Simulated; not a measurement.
# HfS3: the cost of one run

Computed with an electronic-structure code (DFT PBE+D3(BJ), scalar-relativistic, plane waves, PAW, unless a step's input says otherwise).

2 further runs of the same task are left out: 2 set aside as unsound or not needed.

### Step 1. The starting structure

It takes space group P2_1/m (No. 11, monoclinic). The conventional cell has a = 5.055 Å, b = 3.580 Å, c = 8.899 Å, α = 90.00°, β = 97.11°, γ = 90.00°. Hf (site symmetry m) is surrounded by 8 S at 2.58 to 2.68 Å. Around S (site symmetry m) lie 1 S at 2.10 Å and 2 Hf at 2.59 Å. S (site symmetry m) is surrounded by 4 Hf at 2.58 to 2.68 Å.

Coordinates:

```cif
data_structure
_symmetry_space_group_name_H-M 'P2_1/m'
_symmetry_Int_Tables_number 11
_cell_length_a 5.0548
_cell_length_b 3.5801
_cell_length_c 8.8992
_cell_angle_alpha 90.000
_cell_angle_beta 97.106
_cell_angle_gamma 90.000
_cell_volume 159.81
loop_
_atom_site_label
_atom_site_type_symbol
_atom_site_symmetry_multiplicity
_atom_site_Wyckoff_symbol
_atom_site_fract_x
_atom_site_fract_y
_atom_site_fract_z
_atom_site_occupancy
Hf1 Hf 2 e 0.28383 0.75000 0.65642 1
S1 S 2 e 0.88155 0.75000 0.16600 1
S2 S 2 e 0.23788 0.25000 0.44535 1
S3 S 2 e 0.53216 0.25000 0.82989 1
```

It goes back to an entry of the Materials Project.

It is the result of an earlier relaxation at this level (volume 19.98 Å³/atom; gap on the mesh: 1.03 eV).

Reference energy of this cell: -36867.3047 eV (8 atoms, 6×8×4 mesh, zero smearing).

### Step 2. Next cell: atoms packed at random at 1.00 times the crystal's volume

2 Hf, 6 S were thrown into a skewed cell at random, at 1.00 times a reference volume of the solid, and pushed apart as soft spheres.

The cell holds 2 Hf, 6 S: a = 5.153 Å, b = 6.029 Å, c = 5.149 Å, α = 89.38°, β = 91.13°, γ = 87.80°.

### Step 3. Relaxation without symmetry, coarse mesh

Cell and atoms move without symmetry, on a coarse mesh with loose thresholds.

File input.yaml:

```yaml
crystal:
  lattice:
    - [5.151737, 0.106596, -0.051187]
    - [0.106596, 6.02778, 0.030626]
    - [-0.051187, 0.030626, 5.148804]
  atoms:
    - { symbol: Hf, position: [0.0803239683, 0.0611841204, 0.0522456621] }
    - { symbol: Hf, position: [0.9444907605, 0.7281135773, 0.5545612594] }
    - { symbol: S, position: [0.5199148943, 0.4990539713, 0.4416161642] }
    - { symbol: S, position: [0.4309780352, 0.7344218954, 0.9569961803] }
    - { symbol: S, position: [0.0135257957, 0.2471906533, 0.5783780245] }
    - { symbol: S, position: [0.5280541874, 0.2612419119, 0.9311062998] }
    - { symbol: S, position: [0.983514473, 0.5097370701, 0.1090724588] }
    - { symbol: S, position: [0.5348383738, 0.9929290261, 0.4311668187] }
  symmetry: { detect: false }
basis:
  ecutwfc: 420
kpoints:
  mp_grid: { grid: [3, 2, 3], shift: [0.0, 0.5, 0.0] }
hamiltonian:
  xc: pbe
  dispersion: d3bj
scf:
  occupations: { method: gaussian, width: 0.1 }
  lower_state_search: "off"
output:
  forces: true
  stress: true
  eigenvalues: true
relax:
  adjacent_minimum: "off"
  f_tol: 0.04
  max_steps: 70
  cell: { stress_tol: 0.3 }
```

Run with:

```console
$ dft run input.yaml --threads 2 --pin off --max-ram 4096MiB --backend cpu --events-out ev --progress --plain --runs-dir out
```

Q: Estimate wall time and peak memory on 2 threads of Intel Xeon Platinum 8375C at 2.90GHz (Ice Lake), shared host.

About 3.6 min, with a peak of 0.48 GiB.
